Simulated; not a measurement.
# Ga32O48 slab: single point and relaxing the atoms

Aim: for Ga32O48 slab, 3 runs in a chain (single point and relaxing the atoms).

Method: DFT PBE, scalar-relativistic, plane waves, PAW, and further levels as typed in the inputs.

### Step 1. Starting point

Symmetry: P2/c, No. 13, monoclinic system. Conventional cell: a = 5.798 Å, b = 24.630 Å, c = 12.214 Å, α = 90.00°, β = 103.83°, γ = 90.00°. Ga (site symmetry 1) has 3 O at 1.83 to 1.86 Å as nearest neighbours. Ga (site symmetry 1) has 4 O at 1.94 to 2.07 Å as nearest neighbours. O (site symmetry 1) is surrounded by 2 Ga at 1.83 to 1.94 Å. O (site symmetry 1) has 3 Ga at 1.86 to 2.07 Å as nearest neighbours. Around Ga (site symmetry 1) lie 4 O at 1.83 to 1.86 Å. Around Ga (site symmetry 1) lie 6 O at 1.94 to 2.07 Å. O (site symmetry 1) has 3 Ga at 1.83 to 1.94 Å as nearest neighbours. Only part of the 20 independent sites is listed.

As a file:

```xyz
80
Lattice="12.2140 0.0000 0.0000 -1.3860 5.6300 0.0000 0.0000 0.0000 24.6299" Properties=species:S:1:pos:R:3 pbc="T T T"
Ga    0.0041    4.4736    7.0000
Ga   10.8240    1.1564    7.0000
Ga    7.6096    1.7679    7.0000
Ga    3.2184    3.8621    7.0000
O     1.8570    0.6182    7.0000
O     8.9710    5.0118    7.0000
O     1.3361    3.1708    7.0000
O     9.4919    2.4592    7.0000
O     5.7013    1.4447    7.0000
O     5.1267    4.1853    7.0000
Ga    6.1111    4.4736    8.5186
Ga    4.7170    1.1564    8.5186
Ga    1.5026    1.7679    8.5186
Ga    9.3254    3.8621    8.5186
O     7.9640    0.6182    8.5186
O     2.8640    5.0118    8.5186
O     7.4431    3.1708    8.5186
O     3.3849    2.4592    8.5186
O    11.8083    1.4447    8.5186
O    -0.9803    4.1853    8.5186
Ga    0.0041    4.4736   10.0371
Ga   10.8240    1.1564   10.0371
Ga    7.6096    1.7679   10.0371
Ga    3.2184    3.8621   10.0371
O     1.8570    0.6182   10.0371
O     8.9710    5.0118   10.0371
O     1.3361    3.1708   10.0371
O     9.4919    2.4592   10.0371
O     5.7013    1.4447   10.0371
O     5.1267    4.1853   10.0371
Ga    6.1111    4.4736   11.5557
Ga    4.7170    1.1564   11.5557
Ga    1.5026    1.7679   11.5557
Ga    9.3254    3.8621   11.5557
O     7.9640    0.6182   11.5557
O     2.8640    5.0118   11.5557
O     7.4431    3.1708   11.5557
O     3.3849    2.4592   11.5557
O    11.8083    1.4447   11.5557
O    -0.9803    4.1853   11.5557
Ga    0.0041    4.4736   13.0742
Ga   10.8240    1.1564   13.0742
Ga    7.6096    1.7679   13.0742
Ga    3.2184    3.8621   13.0742
O     1.8570    0.6182   13.0742
O     8.9710    5.0118   13.0742
O     1.3361    3.1708   13.0742
O     9.4919    2.4592   13.0742
O     5.7013    1.4447   13.0742
O     5.1267    4.1853   13.0742
Ga    6.1111    4.4736   14.5927
Ga    4.7170    1.1564   14.5927
Ga    1.5026    1.7679   14.5927
Ga    9.3254    3.8621   14.5927
O     7.9640    0.6182   14.5927
O     2.8640    5.0118   14.5927
O     7.4431    3.1708   14.5927
O     3.3849    2.4592   14.5927
O    11.8083    1.4447   14.5927
O    -0.9803    4.1853   14.5927
Ga    0.0041    4.4736   16.1113
Ga   10.8240    1.1564   16.1113
Ga    7.6096    1.7679   16.1113
Ga    3.2184    3.8621   16.1113
O     1.8570    0.6182   16.1113
O     8.9710    5.0118   16.1113
O     1.3361    3.1708   16.1113
O     9.4919    2.4592   16.1113
O     5.7013    1.4447   16.1113
O     5.1267    4.1853   16.1113
Ga    6.1111    4.4736   17.6299
Ga    4.7170    1.1564   17.6299
Ga    1.5026    1.7679   17.6299
Ga    9.3254    3.8621   17.6299
O     7.9640    0.6182   17.6299
O     2.8640    5.0118   17.6299
O     7.4431    3.1708   17.6299
O     3.3849    2.4592   17.6299
O    11.8083    1.4447   17.6299
O    -0.9803    4.1853   17.6299
```

### Step 2. Single point: Ga32O48 slab, no spin

A dipole layer in the vacuum cancels the field that periodic copies would set up if the slab's two faces differ.

File input.yaml:

```yaml
crystal:
  lattice:
    - [12.214, 0.0, 0.0]
    - [-1.3859888959, 5.630008738, 0.0]
    - [0.0, 0.0, 24.62985]
  atoms:
    - { symbol: Ga, position: [0.0905, 0.7946, 0.2842079834] }
    - { symbol: Ga, position: [0.9095, 0.2054, 0.2842079834] }
    - { symbol: Ga, position: [0.65866, 0.31402, 0.2842079834] }
    - { symbol: Ga, position: [0.34134, 0.68598, 0.2842079834] }
    - { symbol: O, position: [0.1645, 0.1098, 0.2842079834] }
    - { symbol: O, position: [0.8355, 0.8902, 0.2842079834] }
    - { symbol: O, position: [0.1733, 0.5632, 0.2842079834] }
    - { symbol: O, position: [0.8267, 0.4368, 0.2842079834] }
    - { symbol: O, position: [0.4959, 0.2566, 0.2842079834] }
    - { symbol: O, position: [0.5041, 0.7434, 0.2842079834] }
    - { symbol: Ga, position: [0.5905, 0.7946, 0.3458628453] }
    - { symbol: Ga, position: [0.4095, 0.2054, 0.3458628453] }
    - { symbol: Ga, position: [0.15866, 0.31402, 0.3458628453] }
    - { symbol: Ga, position: [0.84134, 0.68598, 0.3458628453] }
    - { symbol: O, position: [0.6645, 0.1098, 0.3458628453] }
    - { symbol: O, position: [0.3355, 0.8902, 0.3458628453] }
    - { symbol: O, position: [0.6733, 0.5632, 0.3458628453] }
    - { symbol: O, position: [0.3267, 0.4368, 0.3458628453] }
    - { symbol: O, position: [0.9959, 0.2566, 0.3458628453] }
    - { symbol: O, position: [0.0041, 0.7434, 0.3458628453] }
    - { symbol: Ga, position: [0.0905, 0.7946, 0.4075177072] }
    - { symbol: Ga, position: [0.9095, 0.2054, 0.4075177072] }
    - { symbol: Ga, position: [0.65866, 0.31402, 0.4075177072] }
    - { symbol: Ga, position: [0.34134, 0.68598, 0.4075177072] }
    - { symbol: O, position: [0.1645, 0.1098, 0.4075177072] }
    - { symbol: O, position: [0.8355, 0.8902, 0.4075177072] }
    - { symbol: O, position: [0.1733, 0.5632, 0.4075177072] }
    - { symbol: O, position: [0.8267, 0.4368, 0.4075177072] }
    - { symbol: O, position: [0.4959, 0.2566, 0.4075177072] }
    - { symbol: O, position: [0.5041, 0.7434, 0.4075177072] }
    - { symbol: Ga, position: [0.5905, 0.7946, 0.4691725691] }
    - { symbol: Ga, position: [0.4095, 0.2054, 0.4691725691] }
    - { symbol: Ga, position: [0.15866, 0.31402, 0.4691725691] }
    - { symbol: Ga, position: [0.84134, 0.68598, 0.4691725691] }
    - { symbol: O, position: [0.6645, 0.1098, 0.4691725691] }
    - { symbol: O, position: [0.3355, 0.8902, 0.4691725691] }
    - { symbol: O, position: [0.6733, 0.5632, 0.4691725691] }
    - { symbol: O, position: [0.3267, 0.4368, 0.4691725691] }
    - { symbol: O, position: [0.9959, 0.2566, 0.4691725691] }
    - { symbol: O, position: [0.0041, 0.7434, 0.4691725691] }
    - { symbol: Ga, position: [0.0905, 0.7946, 0.5308274309] }
    - { symbol: Ga, position: [0.9095, 0.2054, 0.5308274309] }
    - { symbol: Ga, position: [0.65866, 0.31402, 0.5308274309] }
    - { symbol: Ga, position: [0.34134, 0.68598, 0.5308274309] }
    - { symbol: O, position: [0.1645, 0.1098, 0.5308274309] }
    - { symbol: O, position: [0.8355, 0.8902, 0.5308274309] }
    - { symbol: O, position: [0.1733, 0.5632, 0.5308274309] }
    - { symbol: O, position: [0.8267, 0.4368, 0.5308274309] }
    - { symbol: O, position: [0.4959, 0.2566, 0.5308274309] }
    - { symbol: O, position: [0.5041, 0.7434, 0.5308274309] }
    - { symbol: Ga, position: [0.5905, 0.7946, 0.5924822928] }
    - { symbol: Ga, position: [0.4095, 0.2054, 0.5924822928] }
    - { symbol: Ga, position: [0.15866, 0.31402, 0.5924822928] }
    - { symbol: Ga, position: [0.84134, 0.68598, 0.5924822928] }
    - { symbol: O, position: [0.6645, 0.1098, 0.5924822928] }
    - { symbol: O, position: [0.3355, 0.8902, 0.5924822928] }
    - { symbol: O, position: [0.6733, 0.5632, 0.5924822928] }
    - { symbol: O, position: [0.3267, 0.4368, 0.5924822928] }
    - { symbol: O, position: [0.9959, 0.2566, 0.5924822928] }
    - { symbol: O, position: [0.0041, 0.7434, 0.5924822928] }
    - { symbol: Ga, position: [0.0905, 0.7946, 0.6541371547] }
    - { symbol: Ga, position: [0.9095, 0.2054, 0.6541371547] }
    - { symbol: Ga, position: [0.65866, 0.31402, 0.6541371547] }
    - { symbol: Ga, position: [0.34134, 0.68598, 0.6541371547] }
    - { symbol: O, position: [0.1645, 0.1098, 0.6541371547] }
    - { symbol: O, position: [0.8355, 0.8902, 0.6541371547] }
    - { symbol: O, position: [0.1733, 0.5632, 0.6541371547] }
    - { symbol: O, position: [0.8267, 0.4368, 0.6541371547] }
    - { symbol: O, position: [0.4959, 0.2566, 0.6541371547] }
    - { symbol: O, position: [0.5041, 0.7434, 0.6541371547] }
    - { symbol: Ga, position: [0.5905, 0.7946, 0.7157920166] }
    - { symbol: Ga, position: [0.4095, 0.2054, 0.7157920166] }
    - { symbol: Ga, position: [0.15866, 0.31402, 0.7157920166] }
    - { symbol: Ga, position: [0.84134, 0.68598, 0.7157920166] }
    - { symbol: O, position: [0.6645, 0.1098, 0.7157920166] }
    - { symbol: O, position: [0.3355, 0.8902, 0.7157920166] }
    - { symbol: O, position: [0.6733, 0.5632, 0.7157920166] }
    - { symbol: O, position: [0.3267, 0.4368, 0.7157920166] }
    - { symbol: O, position: [0.9959, 0.2566, 0.7157920166] }
    - { symbol: O, position: [0.0041, 0.7434, 0.7157920166] }
scf:
  occupations: { method: gaussian, width: 0.02 }
output:
  write_density: true
  write_potential: true
  elf: true
  volumetric_format: npy
kpoints:
  mp_grid: { grid: [2, 4, 1] }
hamiltonian:
  xc: pbe
efield:
  axis: 3
  dipole_correction: true
```

Run with:

```console
$ dft run input.yaml --threads 8 --pin off --max-ram 23552MiB --backend cpu --events-out ev --progress --plain --runs-dir out
```

What it wrote, cut to the lines that bear on the results:

```text
Warning: RAYON_NUM_THREADS=8 ignored (pool sized by the plan → 8); use --threads N
[...]
Pseudopotentials: kind: paw
Pseudopotential: Ga, paw, valence charge 13, recommended cutoff 420 eV (normal), Ga.paw
Pseudopotential: O, paw, valence charge 6, recommended cutoff 420 eV (normal), O.paw
Functional definition: PBE
[...]
Crystal: 80 atoms, lattice volume = 1693.670 Å³
Basis set: ecut = 420 eV, 33145 PW (Γ)
Bands: 432, of which v1, the nominal top of the filled ones, is band 352 counted from 1 (351 counted from 0)
Symmetry: 2 space group operations
k-points: 6 of 8
[...]
SCF iter   1: F=—  HF=-148302.321832 eV  |F-HF|=—  |Δ(HF+E_count)|=         —  Δρ=2.97e-3  dr2=3.66e-1  ethr=1.77e-3  p=0.000 e·Å  D=6.67e-14 V/Å  ΔV_dip=-0.00 eV  dr2_dipole=1.40e-8  V_vac-E_F(+/−)=4.81/4.81 eV  ⟨swp⟩=6.0  Hψ=9844  notcnv=0  defer=386
[...]
SCF iter  14: F=-148302.291542 eV  HF=-148302.291542 eV  |F-HF|=3.30e-8  |Δ(HF+E_count)|=   8.57e-8  Δρ=1.49e-6  dr2=2.94e-8  ethr=1.42e-11  p=-0.000 e·Å  D=-5.18e-11 V/Å  ΔV_dip=0.00 eV  dr2_dipole=3.22e-10  V_vac-E_F(+/−)=4.67/4.67 eV  ⟨swp⟩=14.5  Hψ=10371  notcnv=0
[...]
WARN: The output density's exchange-correlation potential varies sharply where the density is thin. Do not read a vacuum level from v_tot or v_xc, or from such a field of the output density. On a cell that repeats whose density bears no net charge and no dipole along the vacuum's axis use [...]
SCF converged after 14 iterations
Free energy (F): -148302.291542 eV
[...]
E sigma→0 (E₀):  -148302.289278 eV
Entropy (-TS):   -0.004527 eV (-0.057 meV/atom)
Fermi energy:    2.295747 eV
Dipole field:    D = -0.000008 V/Å  (p = -0.000078 e·Å, saw-weighted, corrected)
Work function:   Φ+ = 4.6703 eV   Φ− = 4.6701 eV
Levels:          The Fermi level and band energies are counted from a zero that moves with the ramp; work functions are not
[...]
--- Band table (eV; the first three rows and the last of 6) ---
[...]
```

Wall time 59 s (8 threads of Intel Xeon 6975P-C (Granite Rapids), shared host); peak memory 14 GiB.

Density in a lattice plane of the grid's cell (edges 5.80 and 24.63 Å, at 0.164 of the third edge), which holds O and Ga.

Ten even steps from '0' (0.00 e/Å³) to '9' (33.22 e/Å³):
```
000000
000000
000000
000000
000000
002000
010100
008000
000000
000000
001000
010100
009000
000000
000000
000000
000000
000000
000000
000000
```
Columns run along the first of these edges and rows up along the second, over one cell in 6 and 20 even steps from the bottom left corner. Atoms in the plane (fractional): O at (0.11, 0.28), O at (0.56, 0.28), Ga at (0.31, 0.35), O at (0.11, 0.41), O at (0.56, 0.41), Ga at (0.31, 0.47), O at (0.11, 0.53), O at (0.56, 0.53), Ga at (0.31, 0.59), O at (0.11, 0.65), O at (0.56, 0.65), Ga at (0.31, 0.72).

ELF in the same plane.

Ten even steps from '0' (0.00) to '9' (0.83):
```
000000
000000
000000
001000
022200
220320
981892
020100
891981
671861
230320
981892
020100
991992
590962
000000
000000
000000
000000
000000
```
Columns run along the first of these edges and rows up along the second, over one cell in 6 and 20 even steps from the bottom left corner. Atoms in the plane (fractional): O at (0.11, 0.28), O at (0.56, 0.28), Ga at (0.31, 0.35), O at (0.11, 0.41), O at (0.56, 0.41), Ga at (0.31, 0.47), O at (0.11, 0.53), O at (0.56, 0.53), Ga at (0.31, 0.59), O at (0.11, 0.65), O at (0.56, 0.65), Ga at (0.31, 0.72).

Both are smooth fields of the valence electrons: close to the nuclei they are not physical.

Maxima of ELF outside the ion cores: 0.89 beside O, off the lines to its neighbours, 0.6 Å from O; 0.85 on the O–Ga line, 0.6 Å from O; 0.84 in the shell around O, 0.6 Å from O.

[end of part 1 of 3]
